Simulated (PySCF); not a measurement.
# SiF4 (SMILES F[Si](F)(F)F) at 6 levels

We compute a comparison of 6 runs (BHLYP/6-311+G**, M06-2X/6-311+G**, PBE0/6-311+G**, SVWN5/6-311+G**, TPSS/6-311+G**, CCSD(T)/6-311+G**) of SiF4. 

Program for the calculation: PySCF 2.14.0.

## Step 1: Starting point

SiF4 has 5 atoms, charge 0, and is taken as a singlet. SMILES: `F[Si](F)(F)F`. Geometry: relaxed at PBE0-D4/def2-TZVP.

Bond lengths: F1–Si2 1.562 Å, Si2–F3 1.562 Å, Si2–F4 1.562 Å, Si2–F5 1.562 Å. Angles: F1–Si2–F3 109.5°, F1–Si2–F4 109.5°, F1–Si2–F5 109.5°, F3–Si2–F4 109.5°, F3–Si2–F5 109.5°, F4–Si2–F5 109.5°.

## Step 2: The energy at BHLYP/6-311+G(d,p) (run 1)

The input, input.py:

```python
# F[Si](F)(F)F
from pyscf import gto, dft

molecule = gto.M(
    atom='''
F      0.270609    -1.496531     2.529323
Si     0.000000     0.000000     0.000000
F     -1.978732     2.162640     0.343458
F     -0.901834    -1.828896    -2.133576
F      2.609957     1.162786    -0.739204
''',
    basis='6-311+g**',
    max_memory=1860,
    charge=0,
    verbose=3,
    spin=0,
    unit='bohr',
)

calc0 = dft.RKS(molecule)
calc0.xc = 'bhandhlyp'
calc0.conv_tol = 1e-10
calc0.grids.level = 5
calc0.kernel()
if not calc0.converged:
    calc0 = calc0.newton().run(calc0.mo_coeff, calc0.mo_occ)

etot = calc0.e_tot
print('E = %.10f Eh' % etot)
```

On the command line:

```bash
$ OMP_NUM_THREADS=1 python input.py
```

The program printed:

```text
converged SCF energy = -689.110822412744
E = -689.1108224127 Eh
```

It took 19 s on 1 thread of Arm Neoverse V1, shared host; peak memory 0.65 GiB.

## Step 3: A single-point energy at M06-2X/6-311+G(d,p) (run 2)

The input, job.py:

```python
from pyscf import gto, dft

system = gto.M(
    atom=[
    ('F', (0.143200, -0.791930, 1.338460)),
    ('Si', (0.000000, -0.000000, -0.000000)),
    ('F', (-1.047100, 1.144420, 0.181750)),
    ('F', (-0.477230, -0.967810, -1.129040)),
    ('F', (1.381130, 0.615320, -0.391170)),
],
    verbose=3,
    basis='6-311+g**',
    spin=0,
    max_memory=1860,
)

ks = dft.RKS(system, xc='m06-2x')
ks.conv_tol = 1e-10
ks.grids.level = 5
ks.kernel()
if not ks.converged:
    ks = ks.newton().run(ks.mo_coeff, ks.mo_occ)

etot = ks.e_tot
print('Final energy', etot)
```

On the command line:

```bash
$ OMP_NUM_THREADS=1 python job.py
```

The program printed:

```text
converged SCF energy = -689.107814409553
Final energy -689.1078144095528
```

Run time: 43 s. Hardware: 1 thread of Arm Neoverse V1, shared host; peak memory 0.68 GiB.

## Step 4: The energy at PBE0/6-311+G(d,p) (run 3)

The input, run.py:

```python
# F[Si](F)(F)F
from pyscf import gto, dft

mol = gto.M(
    atom='''
F      0.270609    -1.496531     2.529323
Si     0.000000     0.000000     0.000000
F     -1.978732     2.162640     0.343458
F     -0.901834    -1.828896    -2.133576
F      2.609957     1.162786    -0.739204
''',
    verbose=3,
    unit='bohr',
    max_memory=1860,
    charge=0,
    basis='6-311+g**',
)

calc0 = dft.RKS(mol, xc='pbe0')
calc0.grids.level = 5
calc0.conv_tol = 1e-10
calc0.kernel()
if not calc0.converged:
    calc0 = calc0.newton().run(calc0.mo_coeff, calc0.mo_occ)

etot = calc0.e_tot
print('E = %.10f Eh' % etot)
```

On the command line:

```bash
$ OMP_NUM_THREADS=1 python run.py
```

The program printed:

```text
converged SCF energy = -688.744291766115
E = -688.7442917661 Eh
```

Run time: 19 s. Hardware: 1 thread of Arm Neoverse V1, shared host; peak memory 0.65 GiB.

Runs 4 to 5 aren't shown in full; the table further down has their settings and results.

## Step 5: The energy at CCSD(T)/6-311+G(d,p) (run 6)

The input, input.py:

```python
from pyscf import gto, scf, cc

mol = gto.Mole()
mol.atom = [
    ('F', (0.143200, -0.791930, 1.338460)),
    ('Si', (0.000000, -0.000000, -0.000000)),
    ('F', (-1.047100, 1.144420, 0.181750)),
    ('F', (-0.477230, -0.967810, -1.129040)),
    ('F', (1.381130, 0.615320, -0.391170)),
]
mol.spin = 0
mol.basis = '6-311+g**'
mol.charge = 0
mol.max_memory = 1860
mol.verbose = 3
mol.build()

myscf = scf.RHF(mol)
myscf.conv_tol = 1e-10
myscf.kernel()
if not myscf.converged:
    myscf = myscf.newton().run(myscf.mo_coeff, myscf.mo_occ)

mycc = cc.CCSD(myscf, frozen=9)
mycc.kernel()
e_t = mycc.ccsd_t()
etot = mycc.e_tot + e_t
print(f'total energy: {etot:.8f} hartree')
```

On the command line:

```bash
$ OMP_NUM_THREADS=1 python input.py
```

The program printed:

```text
converged SCF energy = -687.075677475733
E(CCSD) = -687.9868853679835  E_corr = -0.9112078922507909
CCSD(T) correction = -0.0210673677951986
total energy: -688.00795274 hartree
```

Run time: 3.3 min. Hardware: 1 thread of Arm Neoverse V1, shared host; peak memory 1.6 GiB.

## Step 6: The series

| run | level | integration grid | frozen core orbitals | energy (Eh) | dipole moment (D) of the reference | HOMO energy (eV) | LUMO energy (eV) | wall time |
| --- | --- | --- | --- | --- | --- | --- | --- | --- |
| 1 | BHLYP/6-311+G** | 5 | – | -689.110822 | 0.00 | -15.12 | -0.04 | 19 s |
| 2 | M06-2X/6-311+G** | 5 | – | -689.107814 | 0.00 | -15.12 | -0.26 | 43 s |
| 3 | PBE0/6-311+G** | 5 | – | -688.744292 | 0.00 | -12.97 | -0.54 | 19 s |
| 4 | SVWN5/6-311+G** | 5 | – | -685.593645 | 0.00 | -11.06 | -1.54 | 13 s |
| 5 | TPSS/6-311+G** | 5 | – | -689.283487 | 0.00 | -10.93 | -1.18 | 43 s |
| 6 | CCSD(T)/6-311+G** | – | 9 | -688.007953 | 0.00 | -18.65 | 1.50 | 3.3 min |

## Step 7: What came out

| quantity | value |
| --- | --- |
| run 6: total energy | -688.00795 Eh |
| run 6: dipole moment (Hartree–Fock density) | 0.00 D |
| run 6: HOMO energy (Hartree–Fock orbitals) | -18.65 eV |
| run 6: LUMO energy (Hartree–Fock orbitals) | 1.50 eV |
| run 6: HOMO–LUMO gap (Hartree–Fock orbitals) | 20.15 eV |
| run 6: correlation energy (9 core orbitals frozen) | -932.3 mEh |
| run 6: (T) correction | -21.07 mEh |
| run 6: T1 diagnostic | 0.012 |

**Reading.** Over runs 1, 2, 3, 4, 5 the HOMO–LUMO gap runs from 9.53 eV (SVWN5/6-311+G**) to 15.09 eV (BHLYP/6-311+G**). Totals of different functionals can't be ranked against each other. All runs together took 5.5 min, the longest 3.3 min.
